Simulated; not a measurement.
# H3SeSi (charge -1): molecular dynamics

Purpose: to follow the molecule's vibrations and see whether its bonds hold. The start is relaxed first. Runs: 150 steps of 0.25 fs at constant energy, with velocities drawn for 700 K; 120 steps of 4 fs under a Nosé-Hoover thermostat at 500 K. SMILES of the start: [SiH2-][SeH].

Method: RKS revPBE-D4/def2-SVP.

## Step 1: The structure to begin with

Bond lengths: Si1–Se2 2.506 Å, Si1–H3 1.487 Å, Si1–H4 1.487 Å, Se2–H5 1.414 Å. Angles: Si1–Se2–H5 145.7°, Se2–Si1–H3 96.1°, Se2–Si1–H4 96.1°, H3–Si1–H4 95.7°.

Coordinates:

```xyz
5

Si    0.2356   -1.2511    0.2481
Se    0.8540    1.1629   -0.0134
H    -0.9541   -1.0161    1.1086
H    -0.5222   -1.3583   -1.0269
H     0.3866    2.4626   -0.3163
```

## Step 2: Preparing the start

input.yaml reads:

```yaml
crystal:
  periodic: [false, false, false]
  atoms:
    - { symbol: Si, position_ang: [0.2356, -1.25109, 0.24809] }
    - { symbol: Se, position_ang: [0.85404, 1.16287, -0.01344] }
    - { symbol: H, position_ang: [-0.95412, -1.01607, 1.10856] }
    - { symbol: H, position_ang: [-0.52215, -1.35835, -1.02687] }
    - { symbol: H, position_ang: [0.38662, 2.46264, -0.31634] }
total_charge: -1
basis:
  gaussian: { orbitals: def2-SVP }
hamiltonian:
  xc: revpbe
  dispersion: d4
relax:
  f_tol: 0.02
  max_steps: 40
scf:
  lower_state_search: "off"
```

The run is started by

```
dft run input.yaml --threads 1 --pin off --max-ram 2048MiB --backend cpu --events-out ev --progress --plain --runs-dir out
```

What it wrote (excerpt; [...] marks lines left out):

```text
Warning: RAYON_NUM_THREADS=1 ignored (pool sized by the plan → 1); use --threads N
[...]
Functional definition: revPBE
[...]
716 factors; their error is unknown
[...]
mean field -73258.43667109 eV, -2692.1978913109 hartree, gradient 4.2e-6 eV, S^2 0.000000; 0 other end points of the search recorded, 0 dependent functions left out
[...]
reference -73258.43670782 eV, -2692.1978926605 hartree; 26, 26 occupied and 39, 39 virtual orbitals, 716 factors
relax step   1: F+E_penalty+E_count = -73258.75945593 eV  Δ(F+E_penalty+E_count) = +0.000e0 eV  max|allowed force component| = 2.588e0 eV/Å  Δτ_max = 0.0000 Å  (14 SCF iters, accepted)
[...]
relax step   6: F+E_penalty+E_count = -73259.63171368 eV  Δ(F+E_penalty+E_count) = -1.553e-2 eV  max|allowed force component| = 1.278e-1 eV/Å  Δτ_max = 0.0318 Å  (18 SCF iters, accepted)
[...]
relax step   7: F+E_penalty+E_count = -73259.63264313 eV  Δ(F+E_penalty+E_count) = -9.294e-4 eV  max|allowed force component| = 2.530e-3 eV/Å  Δτ_max = 0.0090 Å  (19 SCF iters, accepted)
Total energy: -73259.63267841 eV, -2692.2418437690 hartree
Atom 0 at     0.284464    -1.156717     0.242890 Å, force     0.000964    -0.000396     0.000261 eV/Å
Atom 1 at     1.203737     1.108750     0.065914 Å, force     0.002530     0.000676     0.000404 eV/Å
Atom 2 at    -0.969489    -0.765466     1.094350 Å, force    -0.000860    -0.001738    -0.002507 eV/Å
Atom 3 at    -0.526399    -1.116331    -1.095515 Å, force    -0.001853    -0.000954     0.002388 eV/Å
Atom 4 at     0.007676     1.929763    -0.307640 Å, force    -0.000782     0.002413    -0.000544 eV/Å
Dipole moment:     0.224483     0.823736    -0.086560 e Å
Checks for a lower state left out: stability, starts, cluster_reference, orbital_swaps, neighbouring_geometries, increment
```

Wall time 6.7 s (1 thread of an Arm CPU, shared host); peak memory 0.1 GiB.

Relaxation path:

```
step  energy from step 1 (eV)  largest force component (eV/Å)
   1                   0.0000                          2.5876
   2                  -0.5983                          0.7107
   3                  -0.7629                          0.5654
   4                  -0.8456                          0.2926
   5                  -0.8567                          0.5119
   6                  -0.8723                          0.1278
   7                  -0.8732                          0.0025
```

Step 1 is the start.

After: Bond lengths: Si1–Se2 2.451 Å, Si1–H3 1.565 Å, Si1–H4 1.565 Å, Se2–H5 1.498 Å. Angles: Si1–Se2–H5 103.0°, Se2–Si1–H3 96.2°, Se2–Si1–H4 96.2°, H3–Si1–H4 92.5°.

## Step 3: Run 1

150 steps of 0.25 fs at constant energy, with velocities drawn for 700 K, from the relaxed start.

input.yaml reads:

```yaml
crystal:
  periodic: [false, false, false]
  atoms:
    - { symbol: Si, position_ang: [0.284464, -1.156717, 0.24289] }
    - { symbol: Se, position_ang: [1.203737, 1.10875, 0.065914] }
    - { symbol: H, position_ang: [-0.969489, -0.765466, 1.09435] }
    - { symbol: H, position_ang: [-0.526399, -1.116331, -1.095515] }
    - { symbol: H, position_ang: [0.007676, 1.929763, -0.30764] }
total_charge: -1
basis:
  gaussian: { orbitals: def2-SVP }
hamiltonian:
  xc: revpbe
  dispersion: d4
md:
  timestep: 0.25
  n_steps: 150
  ensemble: nve
  temperature: 700.0
  initial_velocities: maxwell_boltzmann
  seed: 268683
scf:
  lower_state_search: "off"
```

The run is started by

```
dft run input.yaml --threads 1 --pin off --max-ram 2048MiB --backend cpu --events-out ev --progress --plain --runs-dir out
```

What it wrote (excerpt; [...] marks lines left out):

```text
Warning: RAYON_NUM_THREADS=1 ignored (pool sized by the plan → 1); use --threads N
[...]
[... 1 set-up line as earlier in the session ...]
[...]
716 factors; their error is unknown
[...]
mean field -73259.29211359 eV, -2692.2293282428 hartree, gradient 1.8e-6 eV, S^2 0.000000; 0 other end points of the search recorded, 0 dependent functions left out
[...]
reference -73259.29214889 eV, -2692.2293295402 hartree; 26, 26 occupied and 39, 39 virtual orbitals, 716 factors
md step     0: t =     0.00 fs  T =   700.0 K  F+E_penalty+E_count = -73259.63263730 eV  E_kin = 0.271446 eV  conserved = -73259.36119130 eV  (16 SCF iters)
[...]
md step    19: t =     4.75 fs  T =   283.8 K  F+E_penalty+E_count = -73259.47092853 eV  E_kin = 0.110060 eV  conserved = -73259.36086891 eV  (20 SCF iters)
[...]
md step    38: t =     9.50 fs  T =   234.1 K  F+E_penalty+E_count = -73259.45157038 eV  E_kin = 0.090760 eV  conserved = -73259.36081004 eV  (20 SCF iters)
[...]
md step    57: t =    14.25 fs  T =   386.7 K  F+E_penalty+E_count = -73259.51093812 eV  E_kin = 0.149962 eV  conserved = -73259.36097638 eV  (20 SCF iters)
[...]
md step    74: t =    18.50 fs  T =   252.6 K  F+E_penalty+E_count = -73259.45866738 eV  E_kin = 0.097966 eV  conserved = -73259.36070169 eV  (20 SCF iters)
md step    75: t =    18.75 fs  T =   265.2 K  F+E_penalty+E_count = -73259.46356208 eV  E_kin = 0.102831 eV  conserved = -73259.36073059 eV  (20 SCF iters)
```

## Step 4: The log goes on: dynamics from the start

The log, continued (excerpt; [...] marks lines left out):

```text
md step    76: t =    19.00 fs  T =   286.6 K  F+E_penalty+E_count = -73259.47190587 eV  E_kin = 0.111127 eV  conserved = -73259.36077853 eV  (20 SCF iters)
[...]
md step    94: t =    23.50 fs  T =   344.2 K  F+E_penalty+E_count = -73259.49431369 eV  E_kin = 0.133465 eV  conserved = -73259.36084834 eV  (20 SCF iters)
[...]
md step   112: t =    28.00 fs  T =   388.0 K  F+E_penalty+E_count = -73259.51131780 eV  E_kin = 0.150453 eV  conserved = -73259.36086476 eV  (20 SCF iters)
[...]
md step   130: t =    32.50 fs  T =   184.3 K  F+E_penalty+E_count = -73259.43221997 eV  E_kin = 0.071469 eV  conserved = -73259.36075135 eV  (20 SCF iters)
[...]
md step   148: t =    37.00 fs  T =   607.2 K  F+E_penalty+E_count = -73259.59662767 eV  E_kin = 0.235477 eV  conserved = -73259.36115047 eV  (19 SCF iters)
[...]
md step   149: t =    37.25 fs  T =   592.2 K  F+E_penalty+E_count = -73259.59077146 eV  E_kin = 0.229648 eV  conserved = -73259.36112355 eV  (19 SCF iters)
[...]
md step   150: t =    37.50 fs  T =   567.9 K  F+E_penalty+E_count = -73259.58130744 eV  E_kin = 0.220216 eV  conserved = -73259.36109161 eV  (19 SCF iters)
Total energy: -73259.58134321 eV, -2692.2399572351 hartree
Atom 0 at     0.280224    -1.167254     0.239272 Å, force     0.223527     0.206653     0.373159 eV/Å
Atom 1 at     1.204582     1.111817     0.066693 Å, force    -0.423366     0.249879    -0.314068 eV/Å
Atom 2 at    -0.913286    -0.639895     1.091671 Å, force    -0.147979    -0.209581    -0.044885 eV/Å
Atom 3 at    -0.533285    -1.277739    -1.077108 Å, force    -0.117690     0.173839    -0.168084 eV/Å
Atom 4 at     0.010299     2.018934    -0.283578 Å, force     0.465507    -0.420791     0.153878 eV/Å
Dipole moment:     0.207593     0.782450    -0.093514 e Å
Checks for a lower state left out: stability, starts, cluster_reference, orbital_swaps, neighbouring_geometries, increment
```

Run time: 2.1 min. Hardware: 1 thread of an Arm CPU, shared host; peak memory 0.09 GiB.

## Step 5: What the atoms did

One step in 6; energies are changes from step 0:

```
time (fs)  T (K)  potential energy change (meV/atom)  total energy change (meV/atom)
      0.0    700                                 0.0                            0.00
      1.5    494                                16.0                            0.03
      3.0    156                                42.3                            0.12
      4.5    233                                36.3                            0.08
      6.0    523                                13.7                            0.01
      7.5    545                                12.0                            0.02
      9.0    319                                29.6                            0.07
     10.5    106                                46.2                            0.09
     12.0     88                                47.5                            0.09
     13.5    272                                33.3                            0.07
     15.0    469                                17.9                            0.02
     16.5    429                                21.0                            0.03
     18.0    258                                34.4                            0.10
     19.5    348                                27.4                            0.06
     21.0    501                                15.4                            0.02
     22.5    437                                20.5                            0.05
     24.0    306                                30.6                            0.07
     25.5    254                                34.6                            0.08
     27.0    306                                30.6                            0.07
     28.5    435                                20.6                            0.06
     30.0    517                                14.2                            0.02
     31.5    367                                25.8                            0.03
     33.0    126                                44.6                            0.11
     34.5    252                                34.8                            0.08
     36.0    561                                10.8                            0.01
     37.5    568                                10.3                            0.02
```

time (fs), T (K) and a bar:
```
      0.0        700 ##############################
      1.8        430 #################
      3.2        133 ###
      5.0        337 #############
      6.5        570 ########################
      8.2        447 ##################
      9.8        196 ######
     11.5         68 
     13.0        196 ######
     14.8        448 ##################
     16.2        455 ##################
     18.0        258 #########
     19.5        348 #############
     21.2        505 #####################
     22.8        413 ################
     24.5        277 ##########
     26.0        260 #########
     27.8        365 ##############
     29.2        494 ####################
     31.0        446 ##################
     32.5        184 ######
     34.2        202 ######
     35.8        523 ######################
     37.5        568 ########################
```

(Continued in part 2 of 2.)
